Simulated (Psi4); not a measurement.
**InHCl (SMILES [Cl][InH]): UTPSS/def2-TZVPP (core potential)**

Aim: the vertical ionisation energy of InHCl at UTPSS/def2-TZVPP (core potential), from 2 runs. The job is set up through a Python script.

The results are computed with Psi4 1.11.

1 further run of the same task is left out (set aside as unsound or not needed).

### 1 The molecule

InHCl: 3 atoms, total charge 0, spin state doublet. As SMILES, `[Cl][InH]`. The coordinates come from a PBE0-D4/def2-TZVP relaxation.

Bond lengths: Cl1–In2 2.365 Å, In2–H3 1.773 Å. Angles: Cl1–In2–H3 115.3°.

### 2 Energy and forces at UTPSS/def2-TZVPP (core potential)

Input file job.py:

```python
import psi4

psi4.set_memory(1600000000)
psi4.set_num_threads(1)
psi4.set_output_file('clhin.out', False)

molecule = psi4.geometry("""
0 2
Cl
In 1 2.364842
H 2 1.772795 1 115.25343
symmetry c1
""")

options = {'reference': 'uks', 'puream': True, 'e_convergence': 1e-09, 'd_convergence': 1e-08, 'scf_type': 'pk', 'dft_radial_points': 99, 'dft_spherical_points': 590, 'maxiter': 200}
psi4.set_options(options)

E, wfn = psi4.gradient("tpss/def2-TZVPP", molecule=molecule, return_wfn=True)
psi4.oeprop(wfn, "QUADRUPOLE", "MULLIKEN_CHARGES", "WIBERG_LOWDIN_INDICES")
print('gradient / Eh bohr^-1')
print(E.np.round(6))
print(f'energy = {wfn.energy():.10f} Eh')
```

Launch:

```sh
$ python job.py
```

clhin.out:

```text
[...]
    !!!  WARNING: ECP capability is in beta. Please check occupations closely.  !!!
[...]
  Running in c1 symmetry.
[...]
  Nuclear repulsion =   88.717606027279459
[...]
  Multiplicity = 2
[...]
  Nalpha       = 20
  Nbeta        = 19
[...]
    Number of basis functions: 106
[...]
   @UKS iter   1:  -650.73369227528724   -7.16405e-01   6.24952e-03 ADIIS/DIIS
[...]
   @UKS iter  14:  -650.91178866479584   -1.13687e-12   2.86715e-09 DIIS
[...]
   @S^2 Observed:                7.556175364E-01
[...]
  @UKS Final Energy:  -650.91178866479584
   => Energetics <=
    Nuclear Repulsion Energy =             88.7176060272794587
    One-Electron Energy =               -1148.2066278975457863
    Two-Electron Energy =                 453.8548054652799806
    DFT Exchange-Correlation Energy =     -45.2775722598095598
    Empirical Dispersion Energy =           0.0000000000000000
    VV10 Nonlocal Energy =                  0.0000000000000000
    Total Energy =                       -650.9117886647958358
[...]
  -Total Gradient:
     Atom            X                  Y                   Z
    ------   -----------------  -----------------  -----------------
       1        0.000046541399    -0.004811812943     0.000000000959
       2        0.002272889030     0.003667774837    -0.000000001531
       3       -0.002314450463     0.001149590189     0.000000000572
[...]
 Multipole Moments:
 ------------------------------------------------------------------------------------
     Multipole            Electronic (a.u.)      Nuclear  (a.u.)        Total (a.u.)
 ------------------------------------------------------------------------------------
 L = 1.  Multiply by 2.5417464519 to convert [e a0] to [Debye]
 Dipole X            :         -2.3840141            2.2406151           -0.1433990
 Dipole Y            :        -35.5650356           34.5207495           -1.0442862
 Dipole Z            :         -0.0000001            0.0000000           -0.0000001
 Magnitude           :                                                    1.0540858
 L = 2.  Multiply by 1.3450342976 to convert [e a0^2] to [Debye ang]
 Quadrupole XX       :        -37.3671881            9.0737880          -28.2934001
 Quadrupole XY       :          8.8373081           -8.1383928            0.6989153
[...]
  Mulliken Charges: (a.u.)
   Center  Symbol    Alpha    Beta     Spin     Total
       1    CL     8.74469  8.65269  0.09200 -0.39739
       2    IN    10.54221  9.93465  0.60755  0.52314
       3     H     0.71310  0.41265  0.30045 -0.12575
   Total alpha = 20.00000, Total beta = 19.00000, Total charge = -0.00000
  Wiberg Bond Indices using Orthogonal Lowdin Orbitals:
  Total Bond Index:
  Irrep: 1 Size: 3 x 3
[...]
```

The script printed:

```text
gradient / Eh bohr^-1
[[ 4.700e-05 -4.812e-03  0.000e+00]
 [ 2.273e-03  3.668e-03 -0.000e+00]
 [-2.314e-03  1.150e-03  0.000e+00]]
energy = -650.9117886648 Eh
```

Wall time 42 s (1 thread of Intel Xeon Platinum 8488C (Sapphire Rapids), shared host); peak memory 0.62 GiB.

### 3 The singlet cation: the energy at TPSS/def2-TZVPP (core potential)

Input file clhin.xyz:

```xyz
3
ClHIn
Cl    -1.649800     0.396800    -0.867400
In     0.409500     0.542400     0.286100
H      1.229400    -1.003900     0.568100
```

Input file calc.py:

```python
import psi4

psi4.set_memory('1600 MB')
psi4.set_num_threads(1)
psi4.core.set_output_file('clhin.out', False)

with open('clhin.xyz') as f:
    atoms = ''.join(f.readlines()[2:])
m = psi4.geometry('1 1\n' + atoms + 'symmetry c1\nno_reorient\nno_com')

options = {'basis': 'def2-TZVPP', 'puream': True, 'e_convergence': 1e-09, 'd_convergence': 1e-08, 'scf_type': 'pk', 'dft_radial_points': 99, 'dft_spherical_points': 590}
psi4.set_options(options)

e_tot, wfn = psi4.energy('tpss', return_wfn=True)
psi4.oeprop(wfn, 'DIPOLE', 'MULLIKEN_CHARGES', 'WIBERG_LOWDIN_INDICES', title='TPSS')
print(f'total energy {e_tot:.8f} hartree = {e_tot * 27.211386:.5f} eV')
for k, v in sorted(psi4.core.scalar_variables().items()):
    print(f'{k:45s} {v:18.10f}')
```

Launch:

```sh
$ python calc.py
```

clhin.out:

```text
[...]
    !!!  WARNING: ECP capability is in beta. Please check occupations closely.  !!!
[...]
  Running in c1 symmetry.
[...]
  Nuclear repulsion =   88.717601164286506
[...]
  Multiplicity = 1
[...]
  Nalpha       = 19
  Nbeta        = 19
[...]
    Number of basis functions: 106
[...]
   @RKS iter   1:  -650.50345882550187   -5.00342e-01   5.23913e-03 ADIIS/DIIS
[...]
   @RKS iter  12:  -650.60448091282422   -1.36424e-12   3.65476e-09 DIIS
[...]
    Orbital Energies [Eh]
    ---------------------
    Doubly Occupied:
       1A   -101.198083     2A     -9.446194     3A     -7.224675
       4A     -7.216335     5A     -7.216282     6A     -4.806145
       7A     -3.241939     8A     -3.239728     9A     -3.232053
      10A     -0.996924    11A     -0.986067    12A     -0.984834
      13A     -0.979944    14A     -0.979040    15A     -0.930735
      16A     -0.626224    17A     -0.531147    18A     -0.489659
      19A     -0.488556
[...]
  @RKS Final Energy:  -650.60448091282422
   => Energetics <=
    Nuclear Repulsion Energy =             88.7176011642865063
    One-Electron Energy =               -1138.3944151005830463
    Two-Electron Energy =                 444.0657052216840839
    DFT Exchange-Correlation Energy =     -44.9933721982116737
    Empirical Dispersion Energy =           0.0000000000000000
    VV10 Nonlocal Energy =                  0.0000000000000000
    Total Energy =                       -650.6044809128242150
[...]
 Multipole Moments:
 ------------------------------------------------------------------------------------
     Multipole            Electronic (a.u.)      Nuclear  (a.u.)        Total (a.u.)
 ------------------------------------------------------------------------------------
 L = 1.  Multiply by 2.5417464519 to convert [e a0] to [Debye]
 Dipole X            :         35.5472536          -34.4264636            1.1207899
 Dipole Y            :        -31.1378408           32.3749770            1.2371362
 Dipole Z            :         16.1940272          -15.4383066            0.7557207
 Magnitude           :                                                    1.8324273
[...]
  Mulliken Charges: (a.u.)
   Center  Symbol    Alpha    Beta     Spin     Total
       1    CL     8.55729  8.55729  0.00000 -0.11457
       2    IN     9.98328  9.98328  0.00000  1.03344
       3     H     0.45943  0.45943  0.00000  0.08113
   Total alpha = 19.00000, Total beta = 19.00000, Total charge =  1.00000
  Wiberg Bond Indices using Orthogonal Lowdin Orbitals:
[...]
```

On the terminal:

```text
total energy -650.60448091 hartree = -17703.84966 eV
CURRENT ENERGY                                   -650.6044809128
CURRENT REFERENCE ENERGY                         -650.6044809128
DD SOLVATION ENERGY                                 0.0000000000
DFT FUNCTIONAL TOTAL ENERGY                      -650.6044809128
DFT TOTAL ENERGY                                 -650.6044809128
DFT VV10 ENERGY                                     0.0000000000
DFT XC ENERGY                                     -44.9933721982
GRID ELECTRONS ALPHA                               19.0000000004
GRID ELECTRONS BETA                                19.0000000004
GRID ELECTRONS TOTAL                               38.0000000007
NUCLEAR REPULSION ENERGY                           88.7176011643
ONE-ELECTRON ENERGY                             -1138.3944151006
PCM POLARIZATION ENERGY                             0.0000000000
PE ENERGY                                           0.0000000000
SCF ITERATION ENERGY                             -650.6044809128
SCF ITERATIONS                                     12.0000000000
SCF TOTAL ENERGY                                 -650.6044809128
TWO-ELECTRON ENERGY                               444.0657052217
XC GRID RADIAL POINTS                              99.0000000000
XC GRID SPHERICAL POINTS                          590.0000000000
XC GRID TOTAL POINTS                           167968.0000000000
```

Run time: 20 s. Hardware: 1 thread of Intel Xeon Platinum 8488C (Sapphire Rapids), shared host; peak memory 0.62 GiB.

### 4 Summary of results

At UTPSS/def2-TZVPP (core potential):

| quantity | value |
| --- | --- |
| doublet InHCl: total energy | -650.91179 Eh |
| doublet InHCl: dipole moment | 2.68 D |
| doublet InHCl: HOMO energy (highest over α and β) | -5.43 eV |
| doublet InHCl: LUMO energy (lowest over α and β) | -4.16 eV |
| doublet InHCl: ⟨S²⟩ | 0.756 |
| doublet InHCl: largest force on an atom | 0.247 eV/Å |
| singlet cation: total energy | -650.60448 Eh |
| singlet cation: HOMO energy | -13.29 eV |
| singlet cation: LUMO energy | -11.25 eV |
| singlet cation: HOMO–LUMO gap | 2.05 eV |
| vertical ionisation energy (to the singlet cation) | 8.362 eV |

**Reading.** Removing an electron at fixed nuclei costs 8.36 eV (807 kJ/mol). Only the singlet of the ionised species was computed; a triplet could lie lower.
